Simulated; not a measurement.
# Hf3NbO: one candidate of a structure search, part 4 of 4

The task: take a trial cell of Hf3NbO to zero force and stress.

DFT PBE, scalar-relativistic, plane waves, PAW. The steps go on from the part before.

### Step 5. Variant: hubbard.sites [{species: Nb, l: d, u_eff: 6.0}], hubbard.double_counting fll, occupations.method tetrahedron, eigensolver.kind davidson, width left out

Input file input.yaml:

```yaml
crystal:
  lattice:
    - [5.7404173197, 0.0, 0.0]
    - [-2.8702086598, 4.9713472272, 0.0]
    - [0.0, 0.0, 3.9205252599]
  atoms:
    - { symbol: Hf, position: [0.3867674261, 0.0, 0.0] }
    - { symbol: Hf, position: [0.0, 0.3867674261, 0.0] }
    - { symbol: Hf, position: [0.6132325739, 0.6132325739, 0.0] }
    - { symbol: Nb, position: [0.0, 0.0, 0.5] }
    - { symbol: O, position: [0.0, 0.0, 0.0] }
basis:
  ecutwfc: 420
kpoints:
  mp_grid: { grid: [12, 12, 10] }
hamiltonian:
  xc: pbe
  hubbard: { sites: [{ species: Nb, l: d, u_eff: 6.0 }], double_counting: fll }
scf:
  occupations: { method: tetrahedron }
  eigensolver: { kind: davidson }
output:
  forces: true
  eigenvalues: true
  stress: true
```

Command:

```bash
dft run input.yaml --threads 1 --pin off --max-ram 2560MiB --backend cpu --events-out ev --progress --plain --runs-dir out
```

What it wrote:

```text
Warning: output.forces, output.stress, relax.cell or npt_langevin: where a Kohn–Sham band that disperses or a degenerate level is filled in part under the method tetrahedron, the forces or the stress that this run publishes need not agree with its energy (scf.occupations.method in the input reference, under Limitations); prefer a smearing scheme for the forces or the stress
Warning: RAYON_NUM_THREADS=1 ignored (pool sized by the plan → 1); use --threads N
Hf: projections on atomic orbitals take those of the free atom [Kr 4d10] 4f14 5s2 5p6 5d2 6s2, of charge +0.00 (hamiltonian.pseudopotentials.projection_atoms); the dataset's partial waves leave at most 4.9e-5 of an orbital's norm unspanned inside its sphere
Nb: projections on atomic orbitals take those of the free atom [Ar 3d10] 4s2 4p6 4d4 5s1, of charge +0.00 (hamiltonian.pseudopotentials.projection_atoms); the dataset's partial waves leave at most 4.9e-6 of an orbital's norm unspanned inside its sphere
O: projections on atomic orbitals take those of the free atom [He] 2s2 2p4, of charge +0.00 (hamiltonian.pseudopotentials.projection_atoms); the dataset's partial waves leave at most 1.9e-8 of an orbital's norm unspanned inside its sphere
Engine: dft, x86_64-unknown-linux-gnu
Pseudopotentials: kind: paw
Pseudopotential: Hf, paw, valence charge 26, recommended cutoff 420 eV (normal), Hf.paw
Pseudopotential: Nb, paw, valence charge 13, recommended cutoff 420 eV (normal), Nb.paw
Pseudopotential: O, paw, valence charge 6, recommended cutoff 420 eV (normal), O.paw
Functional definition: PBE
  parameter kappa = 0.804
  parameter beta = 0.06672455060314922
  exchange = pbe_x(kappa = kappa, mu = beta*pi^2/3)
  correlation = pbe_c(beta = beta)
davidson cushion auto → on  (no smearing: the cushion is to keep the highest requested band from converging to the state above it; the Hubbard manifold alone would not arm it, block headroom 10 ≥ Hubbard manifold empty extent 3; pin scf.eigensolver.cushion to override)
Crystal: 5 atoms, lattice volume = 111.882 Å³
Basis set: ecut = 420 eV, 2221 PW (Γ), exchange–correlation on 80×80×54 points (8 copies of the dense FFT grid, shifted against one another)
Bands: 59, of which v1, the nominal top of the filled ones, is band 49 counted from 1 (48 counted from 0)
Symmetry: 12 space group operations
Space group: P-62m (ITA 189), of the structure as read, at distance tolerance 4.8e-5 Å
k-points: 114 of 1440 (time reversal used)
Non-local potential: Hf, projectors of the file, l = 0: 3, l = 1: 2, l = 2: 2, l = 3: 3
Non-local potential: Nb, projectors of the file, l = 0: 3, l = 1: 2, l = 2: 2, l = 3: 1
Non-local potential: O, projectors of the file, l = 0: 2, l = 1: 2, l = 2: 1
PAW form: soft (Blöchl's): semilocal exchange-correlation on the pseudo side does not see the compensation charge
PAW one-centre angular grid: Hf, 590 points (default); XC on 64 Gauss nodes
PAW one-centre angular grid: Nb, 590 points (default); XC on 64 Gauss nodes
PAW one-centre angular grid: O, 110 points (default); XC on 64 Gauss nodes
Initial density: superposition of atomic densities (chi_scale 0.1, normalization cell, long waves of neutral atoms under a Hubbard term (reshape's long-wave potential 0.09 eV rms, cloud 2.41 Å wide))
Initial wavefunctions: pseudopotential atomic-orbital guess
Functional: x = pbe(κ = 0.804, μ = 0.2195149727645171), c = pbe(β = 0.06672455060314922)
iter 1 solved again at ethr=6.44e-2 eV; its pass at ethr=1.00e-1 eV (dr2=6.24e1 eV) is discarded
SCF iter   1: F=—  HF=-52283.379667 eV  |F-HF|=—  |Δ(HF+E_count)|=         —  Δρ=1.40e-1  dr2=6.24e1  ethr=6.44e-2  ⟨swp⟩=2.1  Hψ=33086  notcnv=0
preconditioner: auto → Kerker (q_TF=auto, 2.664 Å⁻¹)  [metal: no gap  n_scr=32 (ndim 8)  ℏωp=33.1 eV  f_vac=0.000]
SCF iter   2: F=—  HF=-52275.145003 eV  |F-HF|=—  |Δ(HF+E_count)|=    8.23e0  Δρ=5.75e-2  dr2=1.22e1  ethr=6.43e-2  ⟨swp⟩=2.8  Hψ=14962  notcnv=0
SCF iter   3: F=—  HF=-52273.874593 eV  |F-HF|=—  |Δ(HF+E_count)|=    1.27e0  Δρ=3.79e-2  dr2=2.91e0  ethr=1.25e-2  ⟨swp⟩=3.0  Hψ=15716  notcnv=0
SCF iter   4: F=—  HF=-52274.083875 eV  |F-HF|=—  |Δ(HF+E_count)|=   2.09e-1  Δρ=2.38e-2  dr2=1.25e0  ethr=3.00e-3  ⟨swp⟩=3.0  Hψ=14970  notcnv=0
SCF iter   5: F=—  HF=-52274.269303 eV  |F-HF|=—  |Δ(HF+E_count)|=   1.85e-1  Δρ=1.55e-2  dr2=6.25e-1  ethr=1.29e-3  ⟨swp⟩=3.3  Hψ=17460  notcnv=0
SCF iter   6: F=—  HF=-52274.310982 eV  |F-HF|=—  |Δ(HF+E_count)|=   4.17e-2  Δρ=7.12e-3  dr2=1.05e-1  ethr=6.44e-4  ⟨swp⟩=3.0  Hψ=17711  notcnv=0
SCF iter   7: F=—  HF=-52274.233081 eV  |F-HF|=—  |Δ(HF+E_count)|=   7.79e-2  Δρ=4.08e-3  dr2=1.78e-2  ethr=1.09e-4  ⟨swp⟩=3.9  Hψ=21182  notcnv=0
SCF iter   8: F=—  HF=-52274.230017 eV  |F-HF|=—  |Δ(HF+E_count)|=   3.06e-3  Δρ=1.33e-3  dr2=4.13e-3  ethr=1.83e-5  ⟨swp⟩=3.0  Hψ=16196  notcnv=0
iter 9 solved again at ethr=2.45e-7 eV; its pass at ethr=4.26e-6 eV (dr2=2.38e-4 eV) is discarded
SCF iter   9: F=—  HF=-52274.229548 eV  |F-HF|=—  |Δ(HF+E_count)|=   4.69e-4  Δρ=3.65e-4  dr2=2.38e-4  ethr=2.45e-7  ⟨swp⟩=2.9  Hψ=32398  notcnv=0
SCF iter  10: F=—  HF=-52274.229606 eV  |F-HF|=—  |Δ(HF+E_count)|=   5.75e-5  Δρ=9.50e-5  dr2=1.35e-5  ethr=2.45e-7  ⟨swp⟩=3.0  Hψ=15331  notcnv=0
SCF iter  11: F=—  HF=-52274.229654 eV  |F-HF|=—  |Δ(HF+E_count)|=   4.78e-5  Δρ=4.01e-5  dr2=2.53e-6  ethr=1.40e-8  ⟨swp⟩=3.0  Hψ=19963  notcnv=0
SCF iter  12: F=—  HF=-52274.229665 eV  |F-HF|=—  |Δ(HF+E_count)|=   1.09e-5  Δρ=1.60e-5  dr2=4.43e-7  ethr=2.61e-9  ⟨swp⟩=3.0  Hψ=18760  notcnv=0
SCF iter  13: F=-52274.229670 eV  HF=-52274.229670 eV  |F-HF|=6.08e-8  |Δ(HF+E_count)|=   5.88e-6  Δρ=8.92e-6  dr2=8.01e-8  ethr=4.57e-10  ⟨swp⟩=3.0  Hψ=17366  notcnv=0
SCF 1 converged in 13 iterations: F = -52274.229670 eV  dr2 = 8.01e-8
  Residual-converged pass: ⟨swp⟩=3.0  Hψ=17826  notcnv=0  max |occ|·‖R‖ = 6.1e-6 eV (tolerance 6.7e-6 eV)  dr2=8.03e-8  dr2_onsite=2.17e-8  max |Δocc| = 3.3e-10
SCF converged after 13 iterations
Stability not checked: this state was not tested for a lower state beside it, because cold or Methfessel-Paxton smearing, or corrected tetrahedra, fill the levels in a way that the test cannot read (fill_not_monotonic; see scf.lower_state_search)
Free energy (F): -52274.229670 eV
Harris-Foulkes:  -52274.229670 eV  (|F-HF|=6.08e-8)
Internal energy: -52274.229663 eV  (E = F + TS)
E sigma→0 (E₀):  -52274.229670 eV
Entropy (-TS):   -0.000008 eV (-0.002 meV/atom)
Fermi energy:    14.888947 eV
--- Per-component energies (eV) ---
  E_band       = -405.671995
  E_kinetic    = 1841.868456
  E_local      = -19616.456372  (includes V_loc(G=0)·N_el)
  E_nonlocal   = -3565.288459
  E_hartree    = 8954.116409
  E_xc         = -1145.565064
  E_vxc        = -1100.431290  (∫ρ·V_xc dr)
  E_hubbard    = 5.994968  (on-site DFT+U / exact-exchange correction)
  E_vhub       = -0.396112  (the Hubbard potential's part of the band-sum identity)
  E_paw        = -24013.458619  (= ΣΔE_a)
  E_vpaw       = 4126.787417  (= ΣTr[D̂ρ^β])
  E_aug_tail   = 0.002484  (compensation charges beyond the density's cutoff)
  E_ewald      = -14735.443467
  E_smearing   = -0.000008  (= −TS)
  E_closure    = 0.000000  (closes the sum)
  Σ components = -52274.229670   (vs F -52274.229670, Δ=0.00e0)
--- Forces (eV/Å), atoms counted from 1 ---
  atom   1  Hf     0.71739602    -0.00000000     0.00000000
  atom   2  Hf    -0.35869801     0.62128318     0.00000000
  atom   3  Hf    -0.35869801    -0.62128318     0.00000000
  atom   4  Nb     0.00000000    -0.00000000     0.00000000
  atom   5  O      0.00000000     0.00000000     0.00000000
  max |Σ_I F_I| component: 2.17e-16 eV/Å
--- Stress (GPa, compression-positive) ---
        2.698431      -0.000000       0.000000
       -0.000000       2.698431       0.000000
        0.000000       0.000000       1.498935
  P = ⅓ Tr σ = 2.2986 GPa (22.986 kbar)
--- Band table (eV; the first three rows and the last of 114) ---
  k-point 0: bands = ["-47.3739", "-47.3334", "-47.3334", "-40.1085", "-17.3025", "-16.3608", "-16.3608", "-16.2885", "-16.1278", "-15.9517", "-15.9153", "-15.9153", "-15.7705", "-15.7705", "-15.6640", "-15.6640", "-6.8277", "2.6540", "2.6540", "2.6555", "2.6630", "2.6642", "2.6751", "2.6751", "2.6753", "2.6753", "2.6759", "2.6759", "2.6910", "2.6910", "2.6933", "2.6974", "2.7010", "2.7010", "2.7048", "2.7048", "2.7052", "2.7093", "7.7511", "7.7511", "9.0427", "9.5374", "12.4677", "12.4677", "13.6151", "14.1407", "14.1407", "14.8159", "14.8159", "15.2254", "15.6627", "16.4212", "16.4212", "16.7230", "17.7776", "17.7776", "17.8831", "18.5513", "18.5513"]
  k-point 1: bands = ["-47.3738", "-47.3322", "-47.3322", "-40.1085", "-17.3511", "-16.3517", "-16.3517", "-16.2881", "-16.1082", "-15.9536", "-15.9376", "-15.9376", "-15.7607", "-15.7607", "-15.6621", "-15.6621", "-6.7165", "2.6540", "2.6540", "2.6559", "2.6626", "2.6642", "2.6749", "2.6749", "2.6754", "2.6754", "2.6761", "2.6761", "2.6908", "2.6908", "2.6932", "2.6962", "2.7013", "2.7013", "2.7045", "2.7045", "2.7052", "2.7100", "7.7034", "7.7034", "8.6874", "9.6524", "12.5577", "12.5577", "13.6147", "14.1811", "14.1811", "14.9026", "14.9026", "15.0176", "15.7669", "16.4280", "16.4280", "16.7076", "17.6263", "17.6263", "17.7448", "18.6001", "18.6001"]
  k-point 2: bands = ["-47.3736", "-47.3289", "-47.3289", "-40.1080", "-17.4698", "-16.3264", "-16.3264", "-16.2869", "-16.0693", "-15.9886", "-15.9886", "-15.9536", "-15.7436", "-15.7436", "-15.6580", "-15.6580", "-6.4154", "2.6538", "2.6538", "2.6569", "2.6615", "2.6643", "2.6745", "2.6745", "2.6755", "2.6755", "2.6768", "2.6768", "2.6902", "2.6902", "2.6928", "2.6930", "2.7019", "2.7019", "2.7036", "2.7036", "2.7053", "2.7117", "7.5818", "7.5818", "7.8242", "9.9793", "12.8130", "12.8130", "13.5949", "14.2758", "14.2758", "14.6496", "15.0869", "15.0869", "15.8917", "16.4399", "16.4399", "16.6131", "17.3706", "17.3706", "17.5298", "18.7071", "18.7071"]
  k-point 113: bands = ["-47.3347", "-47.3347", "-47.3307", "-40.1046", "-17.7682", "-16.2262", "-16.2262", "-16.1776", "-16.1776", "-16.0287", "-15.9610", "-15.8935", "-15.8935", "-15.7893", "-15.6573", "-15.6573", "-5.5061", "2.6430", "2.6430", "2.6619", "2.6626", "2.6626", "2.6690", "2.6690", "2.6711", "2.6860", "2.6881", "2.6881", "2.6883", "2.6892", "2.6901", "2.6901", "2.6945", "2.7046", "2.7046", "2.7114", "2.7114", "2.7209", "5.7871", "6.9076", "6.9076", "12.9426", "12.9426", "13.2694", "13.2694", "13.3387", "14.5981", "14.5981", "14.7390", "15.9528", "15.9528", "16.9930", "17.4109", "17.4109", "17.7545", "17.9071", "17.9071", "18.6219", "18.6219"]
Occupation matrices written to <dir>
```

Wall time 2.8 min (1 thread of Intel Xeon at 2.70GHz, shared host); peak memory 1.1 GiB.

```csv
run,ending,energy change,pressure (GPa),gap (eV),force (eV/Å),cycles,time
step 4,converged,0,0.0,0.00,0.00,-,6.8 min
variant,converged,+1.40 eV/atom (σ→0) (U changed: no physical gain or loss),2.3,0.00,0.72,13,2.8 min
```

Changing the Hubbard U, smearing and solver moves the energy by +1.40 eV/atom (σ→0 values), and the pressure goes from 0.0 to 2.3 GPa and the largest force goes from 0.00 to 0.72 eV/Å. The U term adds an energy of its own, so the shift says nothing about which run is better.

### Step 6. Results

This closing draws on all 4 parts. Changes of volume or cell count from the first structure of part 1.

| quantity | value |
| --- | --- |
| symmetry at the end (tolerance 0.05 Å) | space group P-62m (No. 189) |
| conventional cell | a = 5.740 Å, b = 5.740 Å, c = 3.921 Å, α = 90.00°, β = 90.00°, γ = 120.00° |
| volume | 22.38 Å³/atom |
| energy over the elements (uncorrected; H, N, O, F and Cl as molecules) | +0.02 eV/atom |
| gap on the mesh | none (metal) |

The space group P-62m (No. 189) is kept, and the volume per atom grows by 16.1 % from the first guess. The formation energy of this structure is too near zero to say whether it is bound against the elements. No finished test with a distortion of lower symmetry is shown, so the end may be a saddle point. Spin-orbit coupling is left out for Hf. Some metallic runs here have no spin polarisation while others do, so their energies compare only roughly. Other magnetic orders were not searched.
